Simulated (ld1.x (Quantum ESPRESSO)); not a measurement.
# A PAW potential for Hf, from input to tests, part 2 of 2

Task: generate the file, and judge it by its errors in other configurations, its logarithmic derivatives, its ghosts and its cutoff.

ld1.x (Quantum ESPRESSO) 7.5; PBE, fully relativistic. The steps go on from the part before.

## (3) Transferability test

Hf.test.in

```
 &input
   title='Hf', zed=72., rel=2, dft='PBE', iswitch=2,
   config='[Xe] 4f14 5d2 6s2 6p0', rel_dist='average'
 /
 &test
   file_pseudo='Hf.UPF', nconf=8,
   configts(1)='5s2 5p6 5d2 6s2 6p0',
   configts(2)='5s2 5p6 5d2 6s1 6p0',
   configts(3)='5s2 5p6 5d2 6s0 6p0',
   configts(4)='5s2 5p6 5d1 6s0 6p0',
   configts(5)='5s2 5p6 5d3 6s1 6p0',
   configts(6)='5s2 5p6 5d2 6s0 6p2',
   configts(7)='5s2 5p5 5d2 6s2 6p0',
   configts(8)='5s2 5p6 5d0 6s0 6p0'
 /
```

Run with:

```sh
$ ld1.x < Hf.test.in > Hf.test.out
```

Hf.test.out, the pseudopotential blocks, each with the warnings that came before it:

```text
     Warning: n=3, l=1 expected 1 nodes, found 0
     ---------------------- Testing the pseudopotential ----------------------

     Hf
     dirac relativistic calculation

     atomic number is 72.00   valence charge is 12.00
     dft =SLA  PW   PBX  PBC   lsd =0 sic =0 latt =0  beta=0.20 tr2=1.0E-14
     mesh =1271 r(mesh) =  99.31870 xmin = -7.00 dx = 0.01250

     n l  j  nl             e AE (Ry)       e PS (Ry)    De AE-PS (Ry)
     1 0 0.5 5S   1( 2.00)       -4.91430       -4.91431        0.00001
     2 1 0.5 5P   1( 2.00)       -3.02410       -3.02410       -0.00001
     2 1 1.5 5P   1( 4.00)       -2.45318       -2.45318       -0.00000
     3 2 1.5 5D   1( 0.80)       -0.21804       -0.21804       -0.00000
     3 2 2.5 5D   1( 1.20)       -0.18508       -0.18509        0.00000
     2 0 0.5 6S   1( 2.00)       -0.37561       -0.37561        0.00000
     3 1 0.5 6P   1( 0.00)       -0.12351       -0.12351        0.00000
     3 1 1.5 6P   1( 0.00)       -0.09523       -0.09523       -0.00000

     eps = 4.9E-16  iter =  4

     Etot =  -30195.380863 Ry,  -15097.690431 Ha, -410829.085752 eV
     Etotps =  -700.005185 Ry,    -350.002592 Ha,   -9524.055726 eV

     Ekin =     206.933939 Ry,     103.466969 Ha,    2815.479668 eV
     Encl =    -362.616768 Ry,    -181.308384 Ha,   -4933.652472 eV
     Ehrt =      75.066560 Ry,      37.533280 Ha,    1021.332574 eV
     Ecxc =    -619.388915 Ry,    -309.694457 Ha,   -8427.215496 eV
     (Ecc =      -1.046519 Ry,      -0.523260 Ha,     -14.238623 eV)

     ---------------------- End of pseudopotential test ----------------------

     Warning: n=1, l=0 expected 0 nodes, found 1
     Warning: n=2, l=1 expected 0 nodes, found 1
     ---------------------- Testing the pseudopotential ----------------------

     Hf
     [...]
     n l  j  nl             e AE (Ry)       e PS (Ry)    De AE-PS (Ry)
     1 0 0.5 5S   1( 2.00)       -5.42306       -5.42339        0.00033
     2 1 0.5 5P   1( 2.00)       -3.53355       -3.53297       -0.00059
     2 1 1.5 5P   1( 4.00)       -2.96289       -2.96232       -0.00058
     3 2 1.5 5D   1( 0.80)       -0.69934       -0.69945        0.00011
     3 2 2.5 5D   1( 1.20)       -0.66177       -0.66187        0.00011
     2 0 0.5 6S   1( 1.00)       -0.80651       -0.80635       -0.00016
     3 1 0.5 6P   1( 0.00)       -0.50089       -0.50089        0.00000
     3 1 1.5 6P   1( 0.00)       -0.45463       -0.45463        0.00000

     eps = 1.2E-15  iter = 23

     Etot =  -30194.794380 Ry,  -15097.397190 Ha, -410821.106244 eV
     Etotps =  -699.418770 Ry,    -349.709385 Ha,   -9516.077156 eV
     dEtot_ae =       0.586483 Ry
     dEtot_ps =       0.586414 Ry,   Delta E=       0.000069 Ry

     [...]
     ---------------------- End of pseudopotential test ----------------------

     Warning: n=3, l=2 expected 0 nodes, found 1
     ---------------------- Testing the pseudopotential ----------------------

     Hf
     [...]
     n l  j  nl             e AE (Ry)       e PS (Ry)    De AE-PS (Ry)
     1 0 0.5 5S   1( 2.00)       -6.02074       -6.02469        0.00395
     2 1 0.5 5P   1( 2.00)       -4.13016       -4.13184        0.00168
     2 1 1.5 5P   1( 4.00)       -3.55795       -3.55921        0.00126
     3 2 1.5 5D   1( 0.80)       -1.25275       -1.25386        0.00111
     3 2 2.5 5D   1( 1.20)       -1.21033       -1.21136        0.00103
     2 0 0.5 6S   1( 0.00)       -1.28572       -1.28582        0.00010
     3 1 0.5 6P   1( 0.00)       -0.92927       -0.92927        0.00000
     3 1 1.5 6P   1( 0.00)       -0.86519       -0.86519        0.00000

     eps = 4.8E-15  iter = 37

     Etot =  -30193.752164 Ry,  -15096.876082 Ha, -410806.926173 eV
     Etotps =  -698.376730 Ry,    -349.188365 Ha,   -9501.899468 eV
     dEtot_ae =       1.628699 Ry
     dEtot_ps =       1.628455 Ry,   Delta E=       0.000244 Ry

     [...]
     ---------------------- End of pseudopotential test ----------------------

     BEWARE! Errors in PS-KS equations
     Warning: n=2, l=0 expected 1 nodes, found 3
     ---------------------- Testing the pseudopotential ----------------------

     Hf
     [...]
     n l  j  nl             e AE (Ry)       e PS (Ry)    De AE-PS (Ry)
     1 0 0.5 5S   1( 2.00)       -6.91498       -6.58162       -0.33335  !
     2 1 0.5 5P   1( 2.00)       -5.01096       -6.20400        1.19304  !
     2 1 1.5 5P   1( 4.00)       -4.42628       -5.57813        1.15186  !
     3 2 1.5 5D   1( 0.40)       -2.02273       -1.67586       -0.34687  !
     3 2 2.5 5D   1( 0.60)       -1.97161       -1.62450       -0.34711  !
     2 0 0.5 6S   1( 0.00)       -1.90664       -1.90664        0.00000
     3 1 0.5 6P   1( 0.00)       -1.48202       -1.48202        0.00000
     3 1 1.5 6P   1( 0.00)       -1.39283       -1.39283        0.00000

     eps = 4.7E-15  iter = 34

     Etot =  -30192.151134 Ry,  -15096.075567 Ha, -410785.143055 eV
     Etotps =  -649.814637 Ry,    -324.907318 Ha,   -8841.178536 eV
     dEtot_ae =       3.229729 Ry
     dEtot_ps =      50.190548 Ry,   Delta E=     -46.960819 Ry

     [...]
     ---------------------- End of pseudopotential test ----------------------

     ---------------------- Testing the pseudopotential ----------------------

     Hf
     [...]
     n l  j  nl             e AE (Ry)       e PS (Ry)    De AE-PS (Ry)
     1 0 0.5 5S   1( 2.00)       -4.81275       -4.80864       -0.00411
     2 1 0.5 5P   1( 2.00)       -2.92761       -2.92292       -0.00469
     2 1 1.5 5P   1( 4.00)       -2.36129       -2.35729       -0.00400
     3 2 1.5 5D   1( 1.20)       -0.16462       -0.16426       -0.00035
     3 2 2.5 5D   1( 1.80)       -0.13533       -0.13509       -0.00023
     2 0 0.5 6S   1( 1.00)       -0.34854       -0.34863        0.00009
     3 1 0.5 6P   1( 0.00)       -0.11217       -0.11217        0.00000
     3 1 1.5 6P   1( 0.00)       -0.08774       -0.08799        0.00025

     eps = 2.8E-15  iter = 13

     Etot =  -30195.190583 Ry,  -15097.595292 Ha, -410826.496868 eV
     Etotps =  -699.814679 Ry,    -349.907340 Ha,   -9521.463768 eV
     dEtot_ae =       0.190279 Ry
     dEtot_ps =       0.190505 Ry,   Delta E=      -0.000226 Ry

     [...]
     ---------------------- End of pseudopotential test ----------------------
```

4 tests gave no usable energy difference (5s2 5p6 5d1 6s0 6p0; 5s2 5p6 5d2 6s0 6p2; 5s2 5p5 5d2 6s2 6p0; 5s2 5p6 5d0 6s0 6p0); the test run stopped with "negative rho".

Energies count from the reference configuration 5s2 5p6 5d2 6s2 6p0; the error is all-electron less pseudo. A star marks tests that logged a warning.

| valence configuration | charge | ΔE all-electron (eV) | error AE − PS (meV) |
| --- | --- | --- | --- |
| 5s2 5p6 5d2 6s1 6p0 * | +1 | 7.980 | +0.9 |
| 5s2 5p6 5d2 6s0 6p0 * | +2 | 22.160 | +3.3 |
| 5s2 5p6 5d3 6s1 6p0 | 0 | 2.589 | -3.1 |

## (4) Does it scatter like the atom?

Taken from the files of the generation run. The phase is arctan(r·u′/u) with u = r·R, unwrapped, with energies in Ry. A pole is an energy at which the radial function vanishes at the test radius. The pseudo phase is shifted by a multiple of π to meet the all-electron one at the reference energy. Levels narrower than the energy grid can be missing from the poles. The last column is the largest difference on the grid between −1 and +1 Ry.

| channel | radius (bohr) | reference (Ry) | poles AE | poles PS | window around the reference with phases within 0.05 rad (Ry) | largest difference near zero (rad) |
| --- | --- | --- | --- | --- | --- | --- |
| p1/2 | 3.21 | -0.12 | -3.00, 1.87 | -3.00, 1.41, 4.83 | below 1.1 | 0.037 |
| p3/2 | 3.21 | -0.10 | -2.42, 2.24 | -2.42, 1.33, 4.31 | below 0.4 | 0.078 |
| d3/2 | 3.21 | -0.22 | 0.13, 4.17 | 0.13, 4.17 | the whole range | 0.000 |
| d5/2 | 3.21 | -0.19 | 0.20, 4.28 | 0.20, 4.27 | the whole range | 0.000 |

Phases (rad) along the scan:

| E (Ry) | p3/2 AE | p3/2 PS | d5/2 AE | d5/2 PS |
| --- | --- | --- | --- | --- |
| -7.00 | 1.448 | 1.448 | 1.452 | 1.452 |
| -6.48 | 1.443 | 1.443 | 1.448 | 1.448 |
| -5.96 | 1.437 | 1.437 | 1.442 | 1.442 |
| -5.44 | 1.430 | 1.430 | 1.436 | 1.436 |
| -4.92 | 1.421 | 1.421 | 1.429 | 1.429 |
| -4.40 | 1.411 | 1.411 | 1.421 | 1.421 |
| -3.88 | 1.397 | 1.397 | 1.410 | 1.410 |
| -3.36 | 1.378 | 1.378 | 1.398 | 1.398 |
| -2.84 | 1.339 | 1.338 | 1.382 | 1.382 |
| -2.32 | -1.706 | -1.706 | 1.360 | 1.360 |
| -1.80 | -1.801 | -1.802 | 1.327 | 1.327 |
| -1.28 | -1.862 | -1.864 | 1.269 | 1.269 |
| -0.76 | -1.962 | -1.964 | 1.117 | 1.117 |
| -0.24 | -2.208 | -2.209 | -0.504 | -0.504 |
| 0.28 | -3.189 | -3.213 | -1.614 | -1.614 |
| 0.80 | -4.272 | -4.350 | -1.805 | -1.805 |
| 1.32 | -4.548 | -4.707 | -2.050 | -2.050 |
| 1.84 | -4.659 | -6.066 | -2.969 | -2.970 |
| 2.36 | -4.727 | -7.604 | -4.215 | -4.215 |
| 2.88 | -4.782 | -7.739 | -4.506 | -4.506 |
| 3.40 | -4.840 | -7.797 | -4.616 | -4.617 |
| 3.92 | -4.922 | -7.833 | -4.680 | -4.680 |
| 4.44 | -5.090 | -7.860 | -4.726 | -4.726 |
| 4.96 | -5.748 | -7.882 | -4.768 | -4.769 |

## (5) Outcome

What follows sums up all 2 parts.

| quantity | value |
| --- | --- |
| cutoffs | not determined |
| bound ghosts | not determined |
| largest test error (AE − PS) | +3.3 meV, for 5s2 5p6 5d2 6s0 6p0 (one of 4 tests with a warning) (4 tests unsolved) |
| largest phase difference near zero energy, channels read | 0.078 rad |

The worst unpolarised test, 5s2 5p6 5d2 6s0 6p0, is off by 3.3 meV on 22.2 eV; by total energies transferability rates as very good where solved. The test run broke off, so later configurations gave nothing; the verdict rests on few tests. Ghosts could not be judged. Of the channels read, p3/2 scatters worst near zero energy, by up to 0.08 rad. 

Time and hardware: the run behind this needed 4.2 s (wall time) on one thread (processor not recorded).
